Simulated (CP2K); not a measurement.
**GFN2-xTB run of AlGeSiH7O (SMILES [AlH2][SiH2][O][GeH3])**

What is the vertical electron affinity of AlGeSiH7O at GFN2-xTB? 

The results are computed with CP2K 2026.2.

3 further runs of the same task are left out: 3 set aside as unsound or not needed.

**1. The molecule**

AlGeSiH7O: 11 atoms, total charge 0, spin state singlet. As SMILES, `[AlH2][SiH2][O][GeH3]`. The shape comes from a force field and isn't a relaxed structure. This is one conformer, not always the lowest.

Bond lengths: Al1–Si2 2.308 Å, Si2–O3 1.701 Å, O3–Ge4 1.763 Å, Al1–H5 1.644 Å, Al1–H6 1.634 Å, Si2–H7 1.478 Å, Si2–H8 1.433 Å, Ge4–H9 1.466 Å, Ge4–H10 1.597 Å, Ge4–H11 1.578 Å. Some angles: Al1–Si2–O3 109.4°, Si2–O3–Ge4 110.1°, Al1–Si2–H7 107.7°, Al1–Si2–H8 111.6°, O3–Si2–H7 108.4°, O3–Si2–H8 110.2°, Si2–Al1–H5 121.0°, Si2–Al1–H6 122.4°, O3–Ge4–H9 112.2°, O3–Ge4–H10 107.2°.

**2. Energy and gradient at GFN2-xTB**

Input file molecule.pdb:

```
HETATM    1 Al   MOL A   1      -0.939   1.826   0.728  1.00  0.00          AL
HETATM    2 Si   MOL A   1      -0.218  -0.326   1.145  1.00  0.00          SI
HETATM    3 O    MOL A   1       1.280  -0.579   0.379  1.00  0.00           O
HETATM    4 Ge   MOL A   1       1.031  -1.011  -1.312  1.00  0.00          GE
HETATM    5 H    MOL A   1      -1.261   2.328  -0.804  1.00  0.00           H
HETATM    6 H    MOL A   1      -1.224   2.901   1.925  1.00  0.00           H
HETATM    7 H    MOL A   1      -0.026  -0.462   2.604  1.00  0.00           H
HETATM    8 H    MOL A   1      -1.172  -1.297   0.697  1.00  0.00           H
HETATM    9 H    MOL A   1       2.296  -1.215  -2.025  1.00  0.00           H
HETATM   10 H    MOL A   1       0.145  -2.339  -1.334  1.00  0.00           H
HETATM   11 H    MOL A   1       0.154   0.116  -1.983  1.00  0.00           H
END
```

Input file gas.inp:

```
&GLOBAL
    PROJECT_NAME gas
    RUN_TYPE ENERGY_FORCE
    PRINT_LEVEL MEDIUM
&END GLOBAL
&FORCE_EVAL
    METHOD Quickstep
    &DFT
        CHARGE 0
        MULTIPLICITY 1
        &QS
            METHOD XTB
            EPS_DEFAULT 1.0E-10
            &XTB
                GFN_TYPE TBLITE
                &TBLITE
                    METHOD GFN2
                &END TBLITE
                CHECK_ATOMIC_CHARGES F
            &END XTB
        &END QS
        &POISSON
            PERIODIC NONE
            POISSON_SOLVER ANALYTIC
        &END POISSON
        &SCF
            SCF_GUESS ATOMIC
            EPS_SCF 1.0E-07
            MAX_SCF 150
            ADDED_MOS 4
            &DIAGONALIZATION
                ALGORITHM STANDARD
            &END DIAGONALIZATION
            &MIXING
                METHOD DIRECT_P_MIXING
                ALPHA 0.4
            &END MIXING
            &SMEAR ON
                METHOD FERMI_DIRAC
                ELECTRONIC_TEMPERATURE [K] 300
            &END SMEAR
        &END SCF
        &PRINT
            &MOMENTS
                PERIODIC F
                REFERENCE COM
                MAX_MOMENT 1
            &END MOMENTS
            &MO ON
                ENERGIES T
                OCCUPATION_NUMBERS T
                NDIGITS 6
                &EACH
                    QS_SCF 0
                &END EACH
                ADD_LAST NUMERIC
            &END MO
            &HIRSHFELD OFF
            &END HIRSHFELD
        &END PRINT
    &END DFT
    &SUBSYS
        &CELL
            ABC [angstrom] 11.6 13.2 12.6
            PERIODIC NONE
        &END CELL
        &TOPOLOGY
            COORD_FILE_NAME molecule.pdb
            COORD_FILE_FORMAT PDB
            CONN_FILE_FORMAT OFF
            &CENTER_COORDINATES
            &END CENTER_COORDINATES
        &END TOPOLOGY
    &END SUBSYS
    &PRINT
        &FORCES ON
        &END FORCES
    &END PRINT
&END FORCE_EVAL
```

The run is started by

```bash
$ OMP_NUM_THREADS=1 cp2k.psmp -i gas.inp -o gas.out
```

Log:

```text
CP2K| version string:                                       CP2K version 2026.2
[...]
 GLOBAL| Method name                                                        CP2K
[...]
 GLOBAL| Run type                                                   ENERGY_FORCE
[...]
                             - Atoms:                                         11
[...]
                             - Spherical basis functions:                     38
[...]
 Number of electrons:                                                         24
[...]
  *** SCF run converged in    20 steps ***
[...]
  Fermi energy:                                                -0.27678054721495
[...]
 TB_DIPOLE| Moment [Debye]         -0.79197611      -1.28127253      -0.31134307
 TB_DIPOLE| Derivative [a.u.]       0.00000000       0.00000000       0.00000000
[...]
 ENERGY| Total FORCE_EVAL ( QS ) energy [hartree]            -12.381028059381100
 FORCES| Atomic forces [hartree/bohr]
 FORCES|   Atom     x               y               z               |f|
 FORCES|      1 -1.64625765E-02  4.14387937E-02 -1.24286469E-02   4.62888898E-02
 FORCES|      2  2.75889134E-02 -3.03362206E-03  1.02099658E-02   2.95735423E-02
 FORCES|      3 -1.85816760E-02 -4.31428995E-03 -7.31427434E-04   1.90899651E-02
 FORCES|      4 -2.72379231E-02 -4.57853596E-03 -4.56277742E-03   2.79943991E-02
 FORCES|      5  2.59118727E-03 -1.05590384E-03  1.05440794E-02   1.09090235E-02
 FORCES|      6  3.36543932E-03 -7.73738856E-03 -8.25339072E-03   1.18030429E-02
 FORCES|      7  5.94020740E-03 -7.50455137E-03  1.47583950E-04   9.57215421E-03
 FORCES|      8 -9.88376277E-03 -1.84247300E-02 -2.56509211E-03   2.10651166E-02
 FORCES|      9  1.20925276E-02 -2.48099981E-04 -5.94705225E-04   1.21096842E-02
 FORCES|     10  1.16366506E-02  1.44117925E-02  3.60525773E-04   1.85267747E-02
 FORCES|     11  8.95101275E-03 -8.95346456E-03  7.87388495E-03   1.49091657E-02
 FORCES| Sum    -6.93889390E-18  3.46944695E-17 -8.84708973E-17
 FORCES| Total atomic force                                       9.52835459E-17
[...]
```

It took 0.88 s on 1 thread of Intel Xeon 6975P-C (Granite Rapids), shared host; peak memory 0.19 GiB.

**3. The doublet anion at the same level**

molecule.pdb is that of step 2.

Input file gas.inp:

```
&GLOBAL
  PROJECT gas
  RUN_TYPE ENERGY_FORCE
  PRINT_LEVEL MEDIUM
&END GLOBAL

&FORCE_EVAL
  METHOD QS
  &DFT
    CHARGE -1
    MULTIPLICITY 2
    UNRESTRICTED_KOHN_SHAM T
    &QS
      METHOD XTB
      EPS_DEFAULT 1.0E-10
      &XTB
        GFN_TYPE TBLITE
        &TBLITE
          METHOD GFN2
        &END TBLITE
        CHECK_ATOMIC_CHARGES F
      &END XTB
    &END QS
    &POISSON
      PERIODIC NONE
      POISSON_SOLVER ANALYTIC
    &END POISSON
    &SCF
      SCF_GUESS ATOMIC
      EPS_SCF 1.0E-07
      MAX_SCF 150
      ADDED_MOS 8
      &DIAGONALIZATION
        ALGORITHM STANDARD
      &END DIAGONALIZATION
      &MIXING
        METHOD DIRECT_P_MIXING
        ALPHA 0.4
      &END MIXING
      &SMEAR ON
        METHOD FERMI_DIRAC
        ELECTRONIC_TEMPERATURE [K] 300
      &END SMEAR
    &END SCF
    &PRINT
      &MOMENTS
        PERIODIC F
        REFERENCE COM
        MAX_MOMENT 1
      &END MOMENTS
      &MO ON
        ENERGIES T
        OCCUPATION_NUMBERS T
        NDIGITS 6
        &EACH
          QS_SCF 0
        &END EACH
        ADD_LAST NUMERIC
      &END MO
      &HIRSHFELD OFF
      &END HIRSHFELD
    &END PRINT
  &END DFT
  &SUBSYS
    &CELL
      ABC 11.6 13.2 12.6
      PERIODIC NONE
    &END CELL
    &TOPOLOGY
      COORD_FILE_NAME molecule.pdb
      COORD_FILE_FORMAT PDB
      CONN_FILE_FORMAT OFF
      &CENTER_COORDINATES
      &END CENTER_COORDINATES
    &END TOPOLOGY
  &END SUBSYS
  &PRINT
    &FORCES ON
    &END FORCES
  &END PRINT
&END FORCE_EVAL
```

The run is started by

```bash
$ OMP_NUM_THREADS=1 cp2k.psmp -i gas.inp -o gas.out
```

Log:

```text
CP2K| version string:                                       CP2K version 2026.2
[...]
 GLOBAL| Method name                                                        CP2K
[...]
 GLOBAL| Run type                                                   ENERGY_FORCE
[...]
                             - Atoms:                                         11
[...]
                             - Spherical basis functions:                     38
[...]
 Number of electrons:                                                         13
[...]
  *** SCF run converged in    23 steps ***
[...]
  Fermi energy:                                                -0.04090985868500
[...]
 TB_DIPOLE| Moment [Debye]          2.89107151      -5.28015488      -3.77489271
 TB_DIPOLE| Derivative [a.u.]       0.00000000       0.00000000       0.00000000
[...]
 ENERGY| Total FORCE_EVAL ( QS ) energy [hartree]            -12.524171076479309
 FORCES| Atomic forces [hartree/bohr]
 FORCES|   Atom     x               y               z               |f|
 FORCES|      1 -2.76428986E-03  2.51907444E-02 -4.65178826E-03   2.57653651E-02
 FORCES|      2  1.76840211E-03  3.17835840E-02  1.76338016E-02   3.63905814E-02
 FORCES|      3 -2.96133836E-03 -1.59905953E-02 -2.35957742E-02   2.86570973E-02
 FORCES|      4 -2.90215538E-02  6.44299349E-03  1.81060933E-02   3.48079497E-02
 FORCES|      5 -3.10193770E-04  6.45413817E-04  6.94365192E-03   6.98047858E-03
 FORCES|      6 -5.04662516E-04 -4.39990780E-03 -7.26669834E-03   8.50992231E-03
 FORCES|      7  4.50083384E-03 -1.11399186E-02  3.62325512E-04   1.20202567E-02
 FORCES|      8 -5.72763775E-03 -2.90412999E-02 -4.62909594E-03   2.99604983E-02
 FORCES|      9  1.24904241E-02 -2.54811563E-03 -5.98110163E-03   1.40810924E-02
 FORCES|     10  1.12609928E-02  1.19354799E-02 -2.89028368E-03   1.66619141E-02
 FORCES|     11  1.12690232E-02 -1.28783784E-02  5.96886975E-03   1.81237667E-02
 FORCES| Sum     1.12757026E-16  6.59194921E-17 -8.23993651E-17
 FORCES| Total atomic force                                       1.54431803E-16
[...]
```

Run time: 0.92 s. Hardware: 1 thread of Intel Xeon 6975P-C (Granite Rapids), shared host; peak memory 0.19 GiB.

**4. Outcome**

Level: GFN2-xTB.

```
                                                    quantity         value
                             singlet AlGeSiH7O: total energy  -12.38103 Eh
singlet AlGeSiH7O: dipole moment (from atomic charges alone)        1.54 D
                              singlet AlGeSiH7O: HOMO energy      -9.95 eV
                              singlet AlGeSiH7O: LUMO energy      -6.64 eV
                            singlet AlGeSiH7O: HOMO–LUMO gap       3.32 eV
                 singlet AlGeSiH7O: largest force on an atom    2.380 eV/Å
                                 doublet anion: total energy  -12.52417 Eh
           doublet anion: HOMO energy (highest over α and β)      -1.30 eV
            doublet anion: LUMO energy (lowest over α and β)      -0.92 eV
                     doublet anion: largest force on an atom    1.871 eV/Å
           vertical electron affinity (to the doublet anion)      3.895 eV
```

What this shows: At fixed nuclei the extra electron is bound by 3.90 eV (376 kJ/mol). The largest force (singlet AlGeSiH7O) is 2.38 eV/Å: the shape isn't a stationary point for this species at this level. A minimal valence basis can't be trusted even for the sign of an electron affinity. xTB total energies overstate such differences by several eV unless an empirical shift is taken off; none is applied here. The dipole (singlet AlGeSiH7O) comes from point charges on the atoms alone, without atomic dipoles, so it is partial.
